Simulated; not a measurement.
# SiS (SMILES [Si-]#[S+]) at CCSDT(Q)/STO-3G

What is the electronic atomisation energy of SiS at CCSDT(Q)/STO-3G? 

The calculation is run with an electronic-structure code.

48 further runs of the same task are left out: 13 that didn't finish, 35 set aside as unsound or not needed.

### Step 1. The system as given

The species is SiS (2 atoms), meant as a singlet with charge 0. As SMILES, `[Si-]#[S+]`. Geometry: the measured bond length.

Bond lengths: Si1–S2 1.929 Å.

### Step 2. The energy at CCSDT(Q)/STO-3G

in.yaml reads:

```yaml
crystal:
  periodic: [false, false, false]
  atoms:
    - {symbol: Si, position_ang: [0.000000, 0.000000, 0.000000]}
    - {symbol: S, position_ang: [0.000000, 0.000000, 1.929321]}
basis:
  gaussian:
    orbitals: STO-3G
total_charge: 0
correlation:
  method: ccsdt_q
  frozen_orbitals: {S: 5, Si: 5}
accuracy: high
scf:
  omitted_lower_state_checks: [cluster_reference, increment]
```

Command:

```console
$ dft run in.yaml --threads 1 --pin off --max-ram 2610MiB --events-out events.jsonl --progress --plain --runs-dir runs
```

The program printed:

```text
Warning: RAYON_NUM_THREADS=1 ignored (pool sized by the plan → 1); use --threads N
Functional definition: HF
  name "HF"
  exchange = exact_x
  correlation = 0
these checks for a lower state are left out or cut short: cluster_reference, increment
299 factors; integrals over basis functions are off by at most 1.2e-8 eV
mean field evaluation 1: about -18466.5216 eV, gradient 2.4e1 eV
mean field evaluation 2: about -18466.5320 eV, gradient 2.4e1 eV
mean field evaluation 4: about -18469.5152 eV, gradient 9.8e-1 eV
mean field evaluation 8: about -18469.5183 eV, gradient 4.3e-6 eV
mean field -18469.51828879 eV, -678.7422780238 hartree, gradient 2.8e-8 eV, S^2 0.000000; 0 other end points of the search recorded, 0 dependent functions left out
10 core orbitals not correlated: weight in the atoms' cores, before any rotation towards them, 1.000 or more for the frozen orbitals, at most 0.000 for the correlated occupied ones
reference -18469.51828879 eV, -678.7422780238 hartree; 5, 5 occupied and 3, 3 virtual orbitals, 299 factors
second order -2.59581625 eV of doubles, -0.00000000 eV of singles
cycle   1  -2.25969822 eV  change    3.4e-1 eV  update   2.0e-1
cycle   2  -2.73771285 eV  change   -4.8e-1 eV  update   1.5e-1
cycle   3  -2.95850506 eV  change   -2.2e-1 eV  update   2.9e-2
cycle   4  -2.91701676 eV  change    4.1e-2 eV  update   1.0e-2
cycle   5  -2.92618973 eV  change   -9.2e-3 eV  update   3.0e-3
cycle   6  -2.92838295 eV  change   -2.2e-3 eV  update   8.0e-4
cycle   7  -2.92740185 eV  change    9.8e-4 eV  update   2.7e-4
cycle   8  -2.92755433 eV  change   -1.5e-4 eV  update   1.0e-4
cycle   9  -2.92747303 eV  change    8.1e-5 eV  update   4.5e-5
cycle  10  -2.92744368 eV  change    2.9e-5 eV  update   6.1e-6
cycle  11  -2.92744493 eV  change   -1.2e-6 eV  update   1.4e-6
cycle  12  -2.92744415 eV  change    7.8e-7 eV  update   5.7e-7
cycle  13  -2.92744456 eV  change   -4.2e-7 eV  update   1.7e-7
cycle  14  -2.92744444 eV  change    1.2e-7 eV  update   5.8e-8
cycle  15  -2.92744432 eV  change    1.2e-7 eV  update   1.6e-7
cycle  16  -2.92744405 eV  change    2.7e-7 eV  update   1.1e-7
cycle  17  -2.92744398 eV  change    7.4e-8 eV  update   4.0e-8
cycle  18  -2.92744402 eV  change   -4.8e-8 eV  update   2.5e-8
cycle  19  -2.92744403 eV  change   -1.7e-9 eV  update   1.3e-8
cycle  20  -2.92744404 eV  change   -1.1e-8 eV  update   6.9e-9
cycle  21  -2.92744404 eV  change   -2.7e-9 eV  update   1.7e-9
cycle  22  -2.92744404 eV  change   3.1e-10 eV  update  5.2e-10
perturbative correction 0.02246060 eV, 0.0008254117 hartree
Total energy: -18472.42327223 eV, -678.8490341962 hartree
Checks for a lower state left out: cluster_reference, increment
```

Run time: 0.61 s. Hardware: 1 thread of Arm Neoverse N1, shared host.

### Step 3. The S atom, same level

molecule.yaml reads:

```yaml
crystal:
  periodic: [false, false, false]
  atoms:
    - symbol: S
      position_ang: [0.000000, 0.000000, 0.000000]
basis:
  gaussian: {orbitals: STO-3G}
magnetization: {spin_polarized: true, initial_magnetization: 2}
correlation: {method: ccsdt_q, frozen_orbitals: {S: 5}}
accuracy: high
scf: {omitted_lower_state_checks: [cluster_reference, increment]}
```

Command:

```console
$ dft run molecule.yaml --threads 1 --pin off --max-ram 2610MiB --events-out events.jsonl --progress --plain --runs-dir runs
```

The program printed:

```text
Warning: RAYON_NUM_THREADS=1 ignored (pool sized by the plan → 1); use --threads N
[... 4 set-up lines as earlier in the session ...]
these checks for a lower state are left out or cut short: cluster_reference, increment
42 factors; integrals over basis functions are off by at most 2.4e-9 eV
mean field evaluation 1: about -10697.6155 eV, gradient 9.4e-1 eV
mean field evaluation 2: about -10697.6169 eV, gradient 9.4e-1 eV
mean field evaluation 4: about -10697.6182 eV, gradient 5.4e-6 eV
mean field evaluation 8: about -10697.6182 eV, gradient 1.6e-3 eV
mean field -10697.61824501 eV, -393.1302193981 hartree, gradient 1.5e-9 eV, S^2 2.000000; 3 other end points of the search recorded, 0 dependent functions left out
5 core orbitals not correlated: weight in the atoms' cores, before any rotation towards them, 1.000 or more for the frozen orbitals, at most 0.000 for the correlated occupied ones
reference -10697.61824501 eV, -393.1302193981 hartree; 4, 2 occupied and 0, 2 virtual orbitals, 42 factors
second order 0.00000000 eV of doubles, 0.00000000 eV of singles
cycle   1  -0.00000000 eV  change     0.0e0 eV  update    0.0e0
cycle   2  -0.00000000 eV  change     0.0e0 eV  update    0.0e0
perturbative correction 0.00000000 eV, 0.0000000000 hartree
Total energy: -10697.61824501 eV, -393.1302193981 hartree
Checks for a lower state left out: cluster_reference, increment
```

It took 0.3 s on 1 thread of Arm Neoverse N1, shared host.

### Step 4. The Si atom, same level

run.yaml reads:

```yaml
crystal:
  periodic: [false, false, false]
  atoms:
    - {symbol: Si, position_ang: [0.000000, 0.000000, 0.000000]}
basis:
  gaussian:
    orbitals: STO-3G
magnetization:
  spin_polarized: true
  initial_magnetization: 2
correlation:
  method: ccsdt_q
  frozen_orbitals: {Si: 5}
accuracy: high
scf:
  omitted_lower_state_checks: [cluster_reference, increment]
```

Run the same way, it converges to -285.47963 Eh (log not shown).

### Step 5. What came out

At CCSDT(Q)/STO-3G, 10 core orbitals frozen:

```
                                              quantity          value
                                molecule: total energy  -678.84903 Eh
molecule: correlation energy (10 core orbitals frozen)     -106.8 mEh
                               molecule: T1 diagnostic          0.033
                                  S atom: total energy  -393.13022 Eh
   S atom: correlation energy (5 core orbitals frozen)        0.0 mEh
             S atom: ⟨S²⟩ of the reference determinant          2.000
                                 S atom: T1 diagnostic          0.000
                                 Si atom: total energy  -285.47963 Eh
  Si atom: correlation energy (5 core orbitals frozen)      -13.4 mEh
            Si atom: ⟨S²⟩ of the reference determinant          2.000
                                Si atom: T1 diagnostic          0.000
                         electronic atomisation energy       6.509 eV
```

What this shows: Taking the molecule apart into free atoms costs 6.51 eV (628 kJ/mol), before zero-point energy and without spin-orbit coupling. In a minimal basis such a difference can be off by several eV, whatever the method. The T1 diagnostic (molecule) of 0.033 is above the customary mark for such species, so a single reference may not serve.
